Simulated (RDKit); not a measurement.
# One shape, several levels: C4H4BrN (SMILES Brc1ccc[nH]1)

Aim: a comparison of 3 runs (MMFF94, UFF, extended Hückel) of C4H4BrN. The job is set up through a Python script.

The results are computed with RDKit 2026.09.1.

## 1. The system as given

C4H4BrN: 10 atoms, total charge 0, spin state singlet. SMILES: `Brc1ccc[nH]1`. The shape is that of a PBE0-D4/def2-TZVP optimisation.

Bond lengths: Br1–C2 1.860 Å, C2–C3 1.368 Å, C3–C4 1.417 Å, C4–C5 1.370 Å, C2–N6 1.360 Å, C5–N6 1.366 Å, C3–H7 1.077 Å, C4–H8 1.078 Å, C5–H9 1.078 Å, N6–H10 1.004 Å. Some angles: Br1–C2–C3 130.4°, Br1–C2–N6 120.7°, C3–C2–N6 108.9°, C2–C3–C4 106.4°, C3–C4–C5 107.8°, C4–C5–N6 107.8°, C2–N6–C5 109.1°, C2–C3–H7 125.9°, C4–C3–H7 127.8°, C3–C4–H8 126.4°.

## 2. A single-point energy at MMFF94 (run 1)

mol.xyz reads:

```xyz
10

Br     1.591200     0.324000    -2.449300
C      0.602900     0.037800    -0.899200
C      0.343100    -1.117600    -0.213800
C     -0.461500    -0.752000     0.894300
C     -0.658100     0.602600     0.839800
N     -0.002600     1.075100    -0.261200
H      0.691100    -2.101800    -0.480600
H     -0.852200    -1.416100     1.648900
H     -1.206500     1.265600     1.488600
H      0.035800     2.031200    -0.564400
```

run.py reads:

```python
import json
import numpy as np
from rdkit import Chem
from rdkit.Chem import AllChem
from rdkit.Chem import rdDetermineBonds

m = Chem.MolFromXYZFile("mol.xyz")
rdDetermineBonds.DetermineBonds(m, charge=0)
print("perceived SMILES:", Chem.MolToSmiles(Chem.RemoveHs(m)))
symbols = [a.GetSymbol() for a in m.GetAtoms()]
start = m.GetConformer().GetPositions().copy()

props = AllChem.MMFFGetMoleculeProperties(m, mmffVariant="MMFF94")
ff = AllChem.MMFFGetMoleculeForceField(m, props)
e = ff.CalcEnergy()
g = np.array(ff.CalcGrad()).reshape(-1, 3)
print(f"MMFF94 energy {e:.5f} kcal/mol, gradient norm {np.linalg.norm(g):.4f} kcal/mol/angstrom")
print("atom  type  charge   gradient")
for i, a in enumerate(symbols):
    print(f"{a:<2}{i + 1:<3} {props.GetMMFFAtomType(i):4d} {props.GetMMFFPartialCharge(i):8.4f}  " + " ".join(f"{c:9.4f}" for c in g[i]))
names = ["Bond", "Angle", "StretchBend", "Oop", "Torsion", "VdW", "Ele"]
terms = []
for name in names:
    for other in names:
        getattr(props, f"SetMMFF{other}Term")(other == name)
    terms.append(AllChem.MMFFGetMoleculeForceField(m, props).CalcEnergy())
    print(f"{name:<12} {terms[-1]:11.5f} kcal/mol")
json.dump(dict(symbols=symbols, start=start.tolist(), energy=e, gradient=g.tolist(), charges_other=[props.GetMMFFPartialCharge(i) for i in range(len(symbols))], atom_types=[str(props.GetMMFFAtomType(i)) for i in range(len(symbols))], energy_term_names=names, energy_terms=terms), open("results.json", "w"))
```

Launch:

```sh
python run.py
```

The program printed:

```text
perceived SMILES: Brc1ccc[nH]1
MMFF94 energy 3.34512 kcal/mol, gradient norm 31.2622 kcal/mol/angstrom
atom  type  charge   gradient
Br1     13  -0.0580   -11.6728    6.8046   15.6954
C 2     63  -0.0936     6.2908  -10.2960   -6.7717
C 3     64  -0.1500    -1.2800   -2.2679    2.5077
C 4     64  -0.1500    -2.1121    9.7948    0.6147
C 5     63  -0.3016     1.5584   -5.1653   -0.9708
N 6     39   0.0332     4.4759    5.4973   -8.1017
H 7      5   0.1500    -0.3760    3.8277   -0.4229
H 8      5   0.1500     1.2963    1.9507   -2.4313
H 9      5   0.1500     1.5884   -2.6834   -1.6953
H 10    23   0.2700     0.2310   -7.4625    1.5758
Bond             0.63892 kcal/mol
Angle            1.32174 kcal/mol
StretchBend     -0.31360 kcal/mol
Oop              0.00000 kcal/mol
Torsion          0.00000 kcal/mol
VdW             -0.21070 kcal/mol
Ele              1.90876 kcal/mol
```

Run time: 0.16 s. Hardware: 1 thread of Arm Neoverse V2, shared host.

## 3. A single-point energy at UFF (run 2)

mol.xyz is that of step 2.

ff.py reads:

```python
import json
import numpy as np
from rdkit import Chem
from rdkit.Chem import AllChem
from rdkit.Chem import rdDetermineBonds

molecule = Chem.MolFromXYZFile("mol.xyz")
rdDetermineBonds.DetermineBonds(molecule, charge=0)
print("perceived SMILES:", Chem.MolToSmiles(Chem.RemoveHs(molecule)))
symbols = [a.GetSymbol() for a in molecule.GetAtoms()]
start = molecule.GetConformer().GetPositions().copy()

ff = AllChem.UFFGetMoleculeForceField(molecule)
e = ff.CalcEnergy()
g = np.array(ff.CalcGrad()).reshape(-1, 3)
print(f"UFF energy {e:.5f} kcal/mol, gradient norm {np.linalg.norm(g):.4f} kcal/mol/angstrom")
json.dump(dict(symbols=symbols, start=start.tolist(), energy=e, gradient=g.tolist()), open("results.json", "w"))
```

Launch:

```sh
python ff.py
```

The program printed:

```text
perceived SMILES: Brc1ccc[nH]1
UFF energy 38.00807 kcal/mol, gradient norm 126.5800 kcal/mol/angstrom
```

Run time: 0.16 s. Hardware: 1 thread of Arm Neoverse V2, shared host.

## 4. Energy and one-electron properties at extended Hückel (run 3)

mol.xyz is that of step 3.

job.py reads:

```python
import json
import numpy as np
from rdkit import Chem
from rdkit.Chem import AllChem
from rdkit.Chem import rdDetermineBonds
from rdkit.Chem import rdEHTTools

mol = Chem.MolFromXYZFile("mol.xyz")
symbols = [a.GetSymbol() for a in mol.GetAtoms()]
start = mol.GetConformer().GetPositions().copy()

ok, res = rdEHTTools.RunMol(mol, keepOverlapAndHamiltonianMatrices=True)
if not ok:
    raise RuntimeError("the extended Hueckel run failed")
eps = np.array(res.GetOrbitalEnergies())
nel = res.numElectrons
homo = (nel + 1) // 2 - 1
print(f"{res.numOrbitals} orbitals, {nel} valence electrons, sum of one-electron energies {res.totalEnergy:.4f} eV")
for i in range(max(0, homo - 8), min(len(eps), homo + 6)):
    print(f"{i + 1:4d} {eps[i]:10.4f} eV", "(HOMO)" if i == homo else "(LUMO)" if i == homo + 1 else "")
q = np.array(res.GetAtomicCharges())
print("Mulliken charges:", " ".join(f"{a}{i + 1}={c:+.3f}" for i, (a, c) in enumerate(zip(symbols, q))))
op = res.GetReducedOverlapPopulationMatrix()
pairs = [(k, i, op[i * (i + 1) // 2 + k]) for i in range(len(symbols)) for k in range(i) if abs(op[i * (i + 1) // 2 + k]) > 0.1]
print("reduced overlap populations above 0.1")
for k, i, p in pairs:
    print(f"  {symbols[k]}{k + 1}-{symbols[i]}{i + 1} {p:7.3f}")
json.dump(dict(symbols=symbols, start=start.tolist(), energy=res.totalEnergy * 23.060548, homo=eps[homo], lumo=eps[homo + 1] if homo + 1 < len(eps) else None, orbital_energies=eps.round(4).tolist(), charges_mulliken=q.tolist(), bond_orders=[[k + 1, i + 1, round(p, 4)] for k, i, p in pairs], nel=nel), open("results.json", "w"))
```

Launch:

```sh
python job.py
```

The program printed:

```text
28 orbitals, 32 valence electrons, sum of one-electron energies -564.6024 eV
   8   -15.2211 eV
   9   -14.8447 eV
  10   -14.7210 eV
  11   -14.1042 eV
  12   -13.7049 eV
  13   -13.4523 eV
  14   -12.7997 eV
  15   -12.6908 eV
  16   -11.5444 eV (HOMO)
  17    -7.2317 eV (LUMO)
  18    -6.1570 eV
  19     2.4022 eV
  20     3.8046 eV
  21     7.5674 eV
Mulliken charges: Br1=-0.029 C2=+0.334 C3=-0.274 C4=-0.177 C5=+0.056 N6=-0.230 H7=+0.036 H8=+0.033 H9=+0.038 H10=+0.212
reduced overlap populations above 0.1
  Br1-C2   0.728
  C2-C3   1.169
  C2-C4  -0.123
  C3-C4   0.981
  C2-C5  -0.145
  C3-C5  -0.133
  C4-C5   1.179
  C2-N6   0.921
  C3-N6  -0.111
  C4-N6  -0.113
  C5-N6   0.885
  C3-H7   0.798
  C4-H8   0.798
  C5-H9   0.802
  N6-H10   0.737
```

Run time: 0.16 s. Hardware: 1 thread of Arm Neoverse V2, shared host.

Atomic charges (e):

```csv
atom,Mulliken
Br1,-0.029
C2,+0.334
C3,-0.274
C4,-0.177
C5,+0.056
N6,-0.230
H7,+0.036
H8,+0.033
H9,+0.038
H10,+0.212
```

## 5. Overview of the runs

```csv
run,level,task,energy (Eh),largest force (eV/Å),wall time
1,MMFF94,energy,0.005331,0.898,0.16 s
2,UFF,energy,0.060570,2.783,0.16 s
3,extended Hückel,properties,-20.748753,–,0.16 s
```

## 6. What came out

```
                      quantity         value
run 3: sum of orbital energies  -20.74875 Eh
            run 3: HOMO energy     -11.54 eV
            run 3: LUMO energy      -7.23 eV
          run 3: HOMO–LUMO gap       4.31 eV
```

Force-field and semi-empirical energies have zeros of their own, so their totals don't compare. All runs together took 0.48 s, the longest 0.16 s.
